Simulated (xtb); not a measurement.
**C3H10AlClO (SMILES C[O+]([AlH3-])CCCl) at GFN1-xTB**

Aim: the vertical singlet–triplet gap of C3H10AlClO at GFN1-xTB, from 2 runs. 

Program for the calculation: xtb 6.7.1.

20 further runs of the same task are left out: 20 set aside as unsound or not needed.

## Step 1: Starting point

C3H10AlClO has 16 atoms, charge 0, and is taken as a singlet. As SMILES, `C[O+]([AlH3-])CCCl`. The shape comes from GFN2-xTB, which is rough for such elements, and wasn't checked as a minimum. This is one conformer, not always the lowest.

Bond lengths: C1–O2 1.414 Å, O2–Al3 1.880 Å, O2–C4 1.410 Å, C4–C5 1.521 Å, C5–Cl6 1.789 Å, C1–H7 1.089 Å, C1–H8 1.093 Å, C1–H9 1.090 Å, Al3–H10 1.582 Å, Al3–H11 1.570 Å, Al3–H12 1.579 Å, C4–H13 1.096 Å, C4–H14 1.097 Å, C5–H15 1.090 Å, C5–H16 1.089 Å. Some angles: C1–O2–Al3 131.8°, C1–O2–C4 116.4°, Al3–O2–C4 111.8°, O2–C4–C5 113.6°, C4–C5–Cl6 112.3°, O2–C1–H7 105.8°, O2–C1–H8 110.4°, O2–C1–H9 111.4°, O2–Al3–H10 98.5°, O2–Al3–H11 96.5°.

## Step 2: Energy and forces at GFN1-xTB

geom.xyz

```xyz
16

C     -0.181540    -1.681940     0.089130
O      0.262360    -0.406740    -0.331940
Al     1.963880     0.229550    -0.817890
C     -0.709650     0.614100    -0.371820
C     -1.084130     1.152670     1.000360
Cl    -2.339260     0.158900     1.798990
H      0.676500    -2.344410    -0.016750
H     -0.999210    -2.029570    -0.546650
H     -0.507450    -1.667040     1.129620
H      2.111980     1.359660     0.278590
H      2.720780    -1.134510    -0.642660
H      1.614170     0.739940    -2.270970
H     -1.596800     0.269830    -0.915830
H     -0.226950     1.418800    -0.939880
H     -0.205890     1.164810     1.645910
H     -1.498800     2.155930     0.911790
```

Started as:

```console
$ xtb --grad --gfn 1 -P 1 -- geom.xyz > geom.out 2> xtb.err
```

Output:

```text
* xtb version 6.7.1
[...]
          :  # basis functions                  56          :
[...]
          :  # electrons                        38          :
[...]
          :  Hamiltonian                  GFN1-xTB          :
[...]
          :  net charge                          0          :
          :  unpaired electrons                  0          :
[...]
   *** convergence criteria satisfied after 9 iterations ***
[...]
         ::                     SUMMARY                     ::
         :::::::::::::::::::::::::::::::::::::::::::::::::::::
         :: total energy             -21.989394457558 Eh    ::
         :: gradient norm              0.026107583454 Eh/a0 ::
         :: HOMO-LUMO gap              5.023352105539 eV    ::
         ::.................................................::
         :: SCC energy               -22.145406206726 Eh    ::
         :: -> electrostatic           0.043321848436 Eh    ::
         :: repulsion energy           0.162693789631 Eh    ::
         :: dispersion energy         -0.006682040462 Eh    ::
         :: halogen bond corr.         0.000000000000 Eh    ::
         :: add. restraining           0.000000000000 Eh    ::
         :: total charge              -0.000000000000 e     ::
         :::::::::::::::::::::::::::::::::::::::::::::::::::::
[...]
        19        2.0000           -0.4082071             -11.1079 (HOMO)
        20                         -0.2236023              -6.0845 (LUMO)
[...]
     #   Z sym  total        # sym  WBO       # sym  WBO       # sym  WBO
 ---------------------------------------------------------------------------
     1   6 C    3.887 --     8 H    0.984     9 H    0.984     7 H    0.974
                             2 O    0.909
     2   8 O    2.342 --     4 C    0.917     1 C    0.909     3 Al   0.445
     3  13 Al   3.092 --    10 H    0.867    11 H    0.866    12 H    0.862
                             2 O    0.445
     4   6 C    3.898 --     5 C    1.017    13 H    0.975    14 H    0.946
                             2 O    0.917
     5   6 C    3.947 --     4 C    1.017    16 H    0.987    15 H    0.980
                             6 Cl   0.939
     6  17 Cl   1.033 --     5 C    0.939
     7   1 H    1.013 --     1 C    0.974
     8   1 H    1.006 --     1 C    0.984
     9   1 H    1.024 --     1 C    0.984
[...]
          | TOTAL ENERGY              -21.989394457558 Eh   |
          | GRADIENT NORM               0.026107583454 Eh/α |
          | HOMO-LUMO GAP               5.023352105539 eV   |
           -------------------------------------------------
[...]
```

Standard error:

```text
normal termination of xtb
```

Wall time 0.034 s (1 thread of AMD EPYC 9R45 (Zen 5), shared host).

## Step 3: The triplet

in.coord

```
$coord angs
    -0.1815400    -1.6819400     0.0891300  C
     0.2623600    -0.4067400    -0.3319400  O
     1.9638800     0.2295500    -0.8178900  Al
    -0.7096500     0.6141000    -0.3718200  C
    -1.0841300     1.1526700     1.0003600  C
    -2.3392600     0.1589000     1.7989900  Cl
     0.6765000    -2.3444100    -0.0167500  H
    -0.9992100    -2.0295700    -0.5466500  H
    -0.5074500    -1.6670400     1.1296200  H
     2.1119800     1.3596600     0.2785900  H
     2.7207800    -1.1345100    -0.6426600  H
     1.6141700     0.7399400    -2.2709700  H
    -1.5968000     0.2698300    -0.9158300  H
    -0.2269500     1.4188000    -0.9398800  H
    -0.2058900     1.1648100     1.6459100  H
    -1.4988000     2.1559300     0.9117900  H
$end
```

Started as:

```console
$ xtb --grad --uhf 2 --gfn 1 -- in.coord > out.txt
```

Output:

```text
* xtb version 6.7.1
[...]
          :  # basis functions                  56          :
[...]
          :  # electrons                        38          :
[...]
          :  Hamiltonian                  GFN1-xTB          :
[...]
          :  net charge                          0          :
          :  unpaired electrons                  2          :
[...]
   *** convergence criteria satisfied after 20 iterations ***
[...]
         ::                     SUMMARY                     ::
         :::::::::::::::::::::::::::::::::::::::::::::::::::::
         :: total energy             -21.750481661462 Eh    ::
         :: gradient norm              0.159379998262 Eh/a0 ::
         :: HOMO-LUMO gap              0.236647145529 eV    ::
         ::.................................................::
         :: SCC energy               -21.906493410631 Eh    ::
         :: -> electrostatic           0.033665373947 Eh    ::
         :: repulsion energy           0.162693789631 Eh    ::
         :: dispersion energy         -0.006682040462 Eh    ::
         :: halogen bond corr.         0.000000000000 Eh    ::
         :: add. restraining           0.000000000000 Eh    ::
         :: total charge              -0.000000000163 e     ::
         :::::::::::::::::::::::::::::::::::::::::::::::::::::
[...]
        20        0.9898           -0.1748488              -4.7579 (HOMO)
        21        0.0102           -0.1661521              -4.5212 (LUMO)
[...]
     #   Z sym  total        # sym  WBO       # sym  WBO       # sym  WBO
 ---------------------------------------------------------------------------
     1   6 C    3.873 --     8 H    0.978     7 H    0.966     9 H    0.963
                             2 O    0.904
     2   8 O    2.369 --     1 C    0.904     4 C    0.897     3 Al   0.489
     3  13 Al   3.089 --    11 H    0.828    12 H    0.784    10 H    0.746
                             2 O    0.489
     4   6 C    3.851 --    13 H    0.969     5 C    0.964    14 H    0.940
                             2 O    0.897
     5   6 C    3.787 --     4 C    0.964    16 H    0.963    15 H    0.954
                             6 Cl   0.789
     6  17 Cl   1.172 --     5 C    0.789
     7   1 H    1.034 --     1 C    0.966
     8   1 H    1.026 --     1 C    0.978
     9   1 H    1.035 --     1 C    0.963
[...]
          | TOTAL ENERGY              -21.750481661462 Eh   |
          | GRADIENT NORM               0.159379998262 Eh/α |
          | HOMO-LUMO GAP               0.236647145529 eV   |
           -------------------------------------------------
[...]
```

Standard error:

```text
normal termination of xtb
```

Wall time 0.046 s (1 thread of AMD EPYC 9R45 (Zen 5), shared host).

## Step 4: Results

Level: GFN1-xTB.

| quantity | value |
| --- | --- |
| singlet: total energy | -21.98939 Eh |
| singlet: dipole moment | 4.52 D |
| singlet: HOMO energy | -11.11 eV |
| singlet: LUMO energy | -6.08 eV |
| singlet: HOMO–LUMO gap | 5.02 eV |
| singlet: dispersion energy | -17.54 kJ/mol |
| singlet: largest force on an atom | 0.746 eV/Å |
| triplet: total energy | -21.75048 Eh |
| triplet: dipole moment | 1.81 D |
| triplet: HOMO energy (partly filled) | -4.76 eV |
| triplet: LUMO energy | -4.52 eV |
| triplet: dispersion energy | -17.54 kJ/mol |
| triplet: largest force on an atom | 6.017 eV/Å |
| vertical energy of the triplet above the singlet | 6.501 eV |

**Reading.** The method runs without spin polarisation, so open shells lack the exchange term that lowers high spin: such gaps come out too high and can have the wrong sign. The largest force (singlet) is 0.75 eV/Å: the shape isn't a stationary point for this species at this level. At this shape the triplet lies 6.50 eV (150 kcal/mol) above the singlet.
